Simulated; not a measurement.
# ThAgTe2 (NaFeO2 type): how the settings move a single-point run

How sensitive is a single-point run of ThAgTe2 (NaFeO2 type) to its settings? A reference run comes first, then three runs with altered input.

Computed with an electronic-structure code (reference: DFT PBEsol, scalar-relativistic, plane waves, PAW, unless a step's input says otherwise).

### 1 Starting point

It takes space group R-3m (No. 166, trigonal). The conventional cell has a = 4.219 Å, b = 4.219 Å, c = 22.283 Å, α = 90.00°, β = 90.00°, γ = 120.00°. Ag (site symmetry -3m) has 6 Te at 2.97 Å as nearest neighbours. Th (site symmetry -3m) has 6 Te at 3.16 Å as nearest neighbours. Te (site symmetry 3m) is surrounded by 3 Ag at 2.97 Å and 3 Th at 3.16 Å.

As a file:

```cif
data_structure
_symmetry_space_group_name_H-M 'P 1'
_symmetry_Int_Tables_number 1
_cell_length_a 7.8169
_cell_length_b 7.8169
_cell_length_c 7.8169
_cell_angle_alpha 31.314
_cell_angle_beta 31.314
_cell_angle_gamma 31.314
_cell_volume 114.51
loop_
_atom_site_label
_atom_site_type_symbol
_atom_site_fract_x
_atom_site_fract_y
_atom_site_fract_z
_atom_site_occupancy
Ag1 Ag 0.50000 0.50000 0.50000 1
Th1 Th 0.00000 0.00000 0.00000 1
Te1 Te 0.24323 0.24323 0.24323 1
Te2 Te 0.75677 0.75677 0.75677 1
```

### 2 Reference

File input.yaml:

```yaml
crystal:
  lattice:
    - [2.109621277, 1.2179904122, 7.4276875168]
    - [-2.109621277, 1.2179904122, 7.4276875168]
    - [0.0, -2.4359808243, 7.4276875168]
  atoms:
    - { symbol: Ag, position: [0.5, 0.5, 0.5] }
    - { symbol: Th, position: [0.0, 0.0, 0.0] }
    - { symbol: Te, position: [0.2432282542, 0.2432282542, 0.2432282542] }
    - { symbol: Te, position: [0.7567717458, 0.7567717458, 0.7567717458] }
basis:
  ecutwfc: 420
  ecutrho_ratio: 4
kpoints:
  mp_grid: { grid: [8, 8, 8] }
  band_path:
    path:
      - [[0.0, 0.0, 0.0], [0.5, 0.5, 0.5], [0.81540709, 0.18459291, 0.5]]
      - [[0.5, -0.18459291, 0.18459291], [0.5, 0.0, 0.0], [0.0, 0.0, 0.0], [0.34229645, -0.34229645, 0.0]]
      - [[0.65770355, 0.0, 0.34229645], [0.5, 0.0, 0.5], [0.0, 0.0, 0.0]]
    npoints: 14
hamiltonian:
  xc: pbesol
scf:
  occupations: { method: gaussian, width: 0.05 }
  n_extra_bands: 18
output:
  forces: true
  stress: true
  eigenvalues: true
  populations: true
  hubbard: { sites: [{ species: Th, l: f }] }
  dos: { projected: true, de: 0.02, nscf_kmesh: { grid: [12, 12, 12] } }
  bader: false
  write_density: true
  write_potential: true
  elf: true
  volumetric_format: npy
```

The run is started by

```bash
> dft run input.yaml --threads 4 --pin off --max-ram 4096MiB --backend cpu --events-out ev --progress --plain --runs-dir out
```

Excerpt of the output:

```text
[...]
Basis set: ecut = 420 eV, 2221 PW (Γ), FFT grids on a1−a2, a2, −a2+a3, exchange–correlation on 60×108×60 points (8 copies of the dense FFT grid, shifted against one another)
[...]
k-points: 65 of 512
[...]
SCF iter   1: F=—  HF=-34383.768708 eV  |F-HF|=—  |Δ(HF+E_count)|=         —  Δρ=3.86e-3  dr2=1.54e-2  ethr=1.77e-3  ⟨swp⟩=6.0  Hψ=12906  notcnv=0  defer=117
preconditioner: auto → Kerker (q_TF=auto, 2.470 Å⁻¹)  [metal: Δε(μ)=0.009 eV  Ē_g=10.875 eV  σ=0.050 eV  W_gap=0.10  n_scr=28 (ndim 8)  ℏωp=19.9 eV  f_vac=0.000  D(μ)=3.09/eV (n_scr^D=22)]
SCF iter   2: F=—  HF=-34383.766025 eV  |F-HF|=—  |Δ(HF+E_count)|=   2.68e-3  Δρ=1.97e-3  dr2=4.54e-3  ethr=2.45e-5  ⟨swp⟩=2.0  Hψ=5345  notcnv=0  defer=441
[...]
SCF iter   6: F=—  HF=-34383.765382 eV  |F-HF|=—  |Δ(HF+E_count)|=   4.41e-7  Δρ=2.08e-5  dr2=8.05e-7  ethr=8.49e-9  ⟨swp⟩=2.5  Hψ=4562  notcnv=0  defer=444
SCF iter   7: F=-34383.765382 eV  HF=-34383.765382 eV  |F-HF|=1.97e-8  |Δ(HF+E_count)|=   1.16e-8  Δρ=5.35e-6  dr2=5.45e-8  ethr=1.59e-10  ⟨swp⟩=14.5  Hψ=25720  notcnv=0
[...]
SCF converged after 7 iterations
Free energy (F): -34383.765382 eV
[...]
E sigma→0 (E₀):  -34383.763454 eV
[...]
Fermi energy:    12.524392 eV
[...]
  P = ⅓ Tr σ = -0.0089 GPa (-0.089 kbar)
[...]
```

It took 22 s on 4 threads of Arm Neoverse V2, shared host; peak memory 0.89 GiB.

### 3 Changing settings: lower_state_search standard

File input.yaml:

```yaml
crystal:
  lattice:
    - [2.109621277002, 1.217990412182, 7.427687516797]
    - [-2.109621277002, 1.217990412182, 7.427687516797]
    - [0.0, -2.435980824314, 7.427687516805]
  atoms:
    - { symbol: Ag, position: [0.5, 0.5, 0.5] }
    - { symbol: Th, position: [0.0, 0.0, 0.0] }
    - { symbol: Te, position: [0.2432282542, 0.2432282542, 0.2432282542] }
    - { symbol: Te, position: [0.7567717458, 0.7567717458, 0.7567717458] }
basis:
  ecutwfc: 420
  ecutrho_ratio: 4
kpoints:
  mp_grid: { grid: [8, 8, 8] }
hamiltonian:
  xc: pbesol
scf:
  occupations: { method: gaussian, width: 0.05 }
  lower_state_search: standard
output:
  forces: true
  stress: true
  write_density: true
  write_potential: true
  elf: true
  volumetric_format: npy
```

The run is started by

```bash
> dft run input.yaml --threads 4 --pin off --max-ram 4096MiB --backend cpu --events-out ev --progress --plain --runs-dir out
```

Log (excerpt; [...] marks lines left out):

```text
Warning: RAYON_NUM_THREADS=4 ignored (pool sized by the plan → 4); use --threads N
[...]
Pseudopotentials: kind: paw
Pseudopotential: Ag, paw, valence charge 19, recommended cutoff 420 eV (normal), Ag.paw
Pseudopotential: Th, paw, valence charge 12, recommended cutoff 420 eV (normal), Th.paw
Pseudopotential: Te, paw, valence charge 16, recommended cutoff 420 eV (normal), Te.paw
Functional definition: PBEsol
[...]
Crystal: 4 atoms, lattice volume = 114.513 Å³
Basis set: ecut = 420 eV, 2221 PW (Γ), FFT grids on a1−a2, a2, −a2+a3, exchange–correlation on 60×108×60 points (8 copies of the dense FFT grid, shifted against one another)
Bands: 38, of which v1, the nominal top of the filled ones, is band 32 counted from 1 (31 counted from 0)
Symmetry: 12 space group operations
Space group: R-3m (ITA 166), of the structure as read, at distance tolerance 4.9e-5 Å
k-points: 65 of 512
[...]
SCF iter   1: F=—  HF=-34383.768410 eV  |F-HF|=—  |Δ(HF+E_count)|=         —  Δρ=3.84e-3  dr2=1.50e-2  ethr=1.77e-3  ⟨swp⟩=6.3  Hψ=9252  notcnv=0
[...]
SCF iter   7: F=-34383.765382 eV  HF=-34383.765382 eV  |F-HF|=2.19e-8  |Δ(HF+E_count)|=   2.02e-8  Δρ=5.52e-6  dr2=5.90e-8  ethr=1.59e-10  ⟨swp⟩=13.3  Hψ=19460  notcnv=0
[...]
SCF converged after 7 iterations
Free energy (F): -34383.765382 eV
[...]
E sigma→0 (E₀):  -34383.763454 eV
Entropy (-TS):   -0.003857 eV (-0.964 meV/atom)
Fermi energy:    12.524394 eV
[...]
--- Forces (eV/Å), atoms counted from 1 ---
  atom   1  Ag     0.00000000     0.00000000     0.00000000
  atom   2  Th     0.00000000     0.00000000     0.00000000
  atom   3  Te     0.00000000     0.00000000     0.00137493
  atom   4  Te     0.00000000    -0.00000000    -0.00137493
[...]
--- Stress (GPa, compression-positive) ---
       -0.012460       0.000000       0.000000
        0.000000      -0.012460       0.000000
        0.000000       0.000000      -0.001659
  P = ⅓ Tr σ = -0.0089 GPa (-0.089 kbar)
--- Band table (eV; the first three rows and the last of 65) ---
[...]
```

It took 5.8 s on 4 threads of Arm Neoverse V2, shared host; peak memory 0.58 GiB.

The changed input (search for lower states) leaves the energy the same to the digits printed.

### 4 Changing settings: mp_grid.grid [10, 10, 10], hubbard.sites [{species: Th, l: f, u_eff: 1.0}], hubbard.double_counting amf

File input.yaml:

```yaml
crystal:
  lattice:
    - [2.109621277002, 1.217990412182, 7.427687516797]
    - [-2.109621277002, 1.217990412182, 7.427687516797]
    - [0.0, -2.435980824314, 7.427687516805]
  atoms:
    - { symbol: Ag, position: [0.5, 0.5, 0.5] }
    - { symbol: Th, position: [0.0, 0.0, 0.0] }
    - { symbol: Te, position: [0.2432282542, 0.2432282542, 0.2432282542] }
    - { symbol: Te, position: [0.7567717458, 0.7567717458, 0.7567717458] }
basis:
  ecutwfc: 420
  ecutrho_ratio: 4
kpoints:
  mp_grid: { grid: [10, 10, 10] }
hamiltonian:
  xc: pbesol
  hubbard: { sites: [{ species: Th, l: f, u_eff: 1.0 }], double_counting: amf }
scf:
  occupations: { method: gaussian, width: 0.05 }
output:
  forces: true
  stress: true
```

The run is started by

```bash
> dft run input.yaml --threads 4 --pin off --max-ram 4096MiB --backend cpu --events-out ev --progress --plain --runs-dir out
```

Log (excerpt; [...] marks lines left out):

```text
Warning: RAYON_NUM_THREADS=4 ignored (pool sized by the plan → 4); use --threads N
[...]
Ag: projections on atomic orbitals take those of the free atom [Ar 3d10] 4s2 4p6 4d10 5s1, of charge +0.00 (hamiltonian.pseudopotentials.projection_atoms); the dataset's partial waves leave at most 1.2e-5 of an orbital's norm unspanned inside its sphere
Th: projections on atomic orbitals take those of the free atom [Xe 4f14 5d10] 5f0 6s2 6p6 6d2 7s2, of charge +0.00 (hamiltonian.pseudopotentials.projection_atoms); the dataset's partial waves leave at most 9.8e-5 of an orbital's norm unspanned inside its sphere
Te: projections on atomic orbitals take those of the free atom [Kr] 4d10 5s2 5p4, of charge +0.00 (hamiltonian.pseudopotentials.projection_atoms); the dataset's partial waves leave at most 7.8e-6 of an orbital's norm unspanned inside its sphere
[...]
[... 1 set-up line as earlier in the session ...]
[...]
SCF iter  11: F=-34383.770027 eV  HF=-34383.770027 eV  |F-HF|=1.57e-8  |Δ(HF+E_count)|=   1.35e-8  Δρ=4.46e-6  dr2=2.31e-8  ethr=1.59e-10  ⟨swp⟩=13.0  Hψ=21187  notcnv=0
[...]
SCF converged after 11 iterations
Free energy (F): -34383.770027 eV
[...]
E sigma→0 (E₀):  -34383.768557 eV
Entropy (-TS):   -0.002940 eV (-0.735 meV/atom)
Fermi energy:    12.507879 eV
[...]
DFT+U double counting: amf (around mean field; hamiltonian.hubbard.double_counting)
--- Forces (eV/Å), atoms counted from 1 ---
  atom   1  Ag    -0.00000000     0.00000000     0.00000000
  atom   2  Th     0.00000000    -0.00000000     0.00000000
  atom   3  Te     0.00000000     0.00000000     0.00160975
  atom   4  Te     0.00000000    -0.00000000    -0.00160975
[...]
--- Stress (GPa, compression-positive) ---
       -0.006076       0.000000       0.000000
        0.000000      -0.006076      -0.000000
        0.000000      -0.000000      -0.029402
  P = ⅓ Tr σ = -0.0139 GPa (-0.139 kbar)
Occupation matrices written to <dir>
```

Wall time 12 s (4 threads of Arm Neoverse V2, shared host); peak memory 1.1 GiB.

Changing the k-point mesh and Hubbard U moves the energy by -1.2 meV/atom. The U term adds an energy of its own, so the shift says nothing about which run is better.

### 5 Again, with occupations.method tetrahedron_uncorrected, width left to its default

File input.yaml:

```yaml
crystal:
  lattice:
    - [2.109621277002, 1.217990412182, 7.427687516797]
    - [-2.109621277002, 1.217990412182, 7.427687516797]
    - [0.0, -2.435980824314, 7.427687516805]
  atoms:
    - { symbol: Ag, position: [0.5, 0.5, 0.5] }
    - { symbol: Th, position: [0.0, 0.0, 0.0] }
    - { symbol: Te, position: [0.2432282542, 0.2432282542, 0.2432282542] }
    - { symbol: Te, position: [0.7567717458, 0.7567717458, 0.7567717458] }
basis:
  ecutwfc: 420
  ecutrho_ratio: 4
kpoints:
  mp_grid: { grid: [8, 8, 8] }
hamiltonian:
  xc: pbesol
scf:
  occupations: { method: tetrahedron_uncorrected }
output:
  forces: true
  stress: true
```

The run is started by

```bash
> dft run input.yaml --threads 4 --pin off --max-ram 4096MiB --backend cpu --events-out ev --progress --plain --runs-dir out
```

Log (excerpt; [...] marks lines left out):

```text
Warning: RAYON_NUM_THREADS=4 ignored (pool sized by the plan → 4); use --threads N
[...]
[... 5 set-up lines as earlier in the session ...]
[...]
Crystal: 4 atoms, lattice volume = 114.513 Å³
Basis set: ecut = 420 eV, 2221 PW (Γ), FFT grids on a1−a3, a2−a3, a3, exchange–correlation on 60×60×108 points (8 copies of the dense FFT grid, shifted against one another)
Bands: 38, of which v1, the nominal top of the filled ones, is band 32 counted from 1 (31 counted from 0)
[... 2 set-up lines as earlier in the session ...]
k-points: 65 of 512
[...]
SCF iter   1: F=—  HF=-34383.736112 eV  |F-HF|=—  |Δ(HF+E_count)|=         —  Δρ=3.80e-3  dr2=1.37e-2  ethr=1.77e-3  ⟨swp⟩=6.9  Hψ=9487  notcnv=0
[...]
SCF iter   7: F=-34383.733465 eV  HF=-34383.733465 eV  |F-HF|=2.62e-8  |Δ(HF+E_count)|=   3.78e-8  Δρ=5.28e-6  dr2=6.03e-8  ethr=1.59e-10  ⟨swp⟩=6.6  Hψ=11457  notcnv=0
[...]
SCF converged after 7 iterations
Free energy (F): -34383.733465 eV
[...]
E sigma→0 (E₀):  -34383.733465 eV
Entropy (-TS):   -0.000000 eV (-0.000 meV/atom)
Fermi energy:    12.532138 eV
[...]
--- Forces (eV/Å), atoms counted from 1 ---
  atom   1  Ag     0.00000000     0.00000000    -0.00000000
  atom   2  Th    -0.00000000     0.00000000     0.00000000
  atom   3  Te     0.00000000     0.00000000     0.00638233
  atom   4  Te     0.00000000    -0.00000000    -0.00638233
[...]
--- Stress (GPa, compression-positive) ---
        0.090419       0.000000       0.000000
        0.000000       0.090419      -0.000000
        0.000000      -0.000000      -0.036245
  P = ⅓ Tr σ = 0.0482 GPa (0.482 kbar)
--- Band table (eV; the first three rows and the last of 65) ---
[...]
```

It took 4.1 s on 4 threads of Arm Neoverse V2, shared host; peak memory 0.59 GiB.

Changing the smearing moves the energy by +7.5 meV/atom (σ→0 values).

### 6 All runs together

| run | ending | energy change | pressure (GPa) | gap (eV) | force (eV/Å) | cycles | time |
| --- | --- | --- | --- | --- | --- | --- | --- |
| reference | converged | 0 | 0.0 | 0.00 | 0.00 | 7 | 22 s (other work) |
| 1: lower_state_search standard | converged | 0.0 meV/atom | 0.0 | 0.00 | 0.00 | 7 | 5.8 s |
| 2: mp_grid.grid [10, 10, 10], hubbard.sites [{species: Th, l: f, u_eff: 1.0}], hubbard.double_counting amf | converged | -1.2 meV/atom (with the U term) | 0.0 | 0.00 | 0.00 | 11 | 12 s |
| 3: occupations.method tetrahedron_uncorrected, width left to its default | converged | +7.5 meV/atom (σ→0) | 0.0 | 0.00 | 0.01 | 7 | 4.1 s |

Times don't compare one to one where runs were asked for different outputs or read a saved state (see the inputs); cycles count all SCF loops of a run, searches for a lower state included, where those made up much of it.

Residual by cycle in the longest SCF loop of each run; runs are numbered as in the table. The quantity is the density residual dr2, in eV.

| cycle | reference | run 1 | run 2 | run 3 |
| --- | --- | --- | --- | --- |
| 1 | 0.0154 | 0.015 | 77.3 | 0.0137 |
| 2 | 0.00454 | 0.00462 | 3.85 | 0.00427 |
| 3 | 3.9e-4 | 3.7e-4 | 1.43 | 3.9e-4 |
| 4 | 5.5e-5 | 5.5e-5 | 0.476 | 5.1e-5 |
| 5 | 5.3e-6 | 5.5e-6 | 0.212 | 5.0e-6 |
| 6 | 8.1e-7 | 8.4e-7 | 0.0203 | 7.9e-7 |
| 7 | 5.4e-8 | 5.9e-8 | 6.3e-4 | 6.0e-8 |
| 8 | - | - | 2.5e-5 | - |
| 9 | - | - | 1.7e-6 | - |
| 10 | - | - | 1.9e-7 | - |
| 11 | - | - | 2.3e-8 | - |

What this shows: Among the runs that keep the physical model, «occupations.method tetrahedron_uncorrected, width left to its default» moves the energy most (+7.5 meV/atom) and «lower_state_search standard» least (0.0 meV/atom).
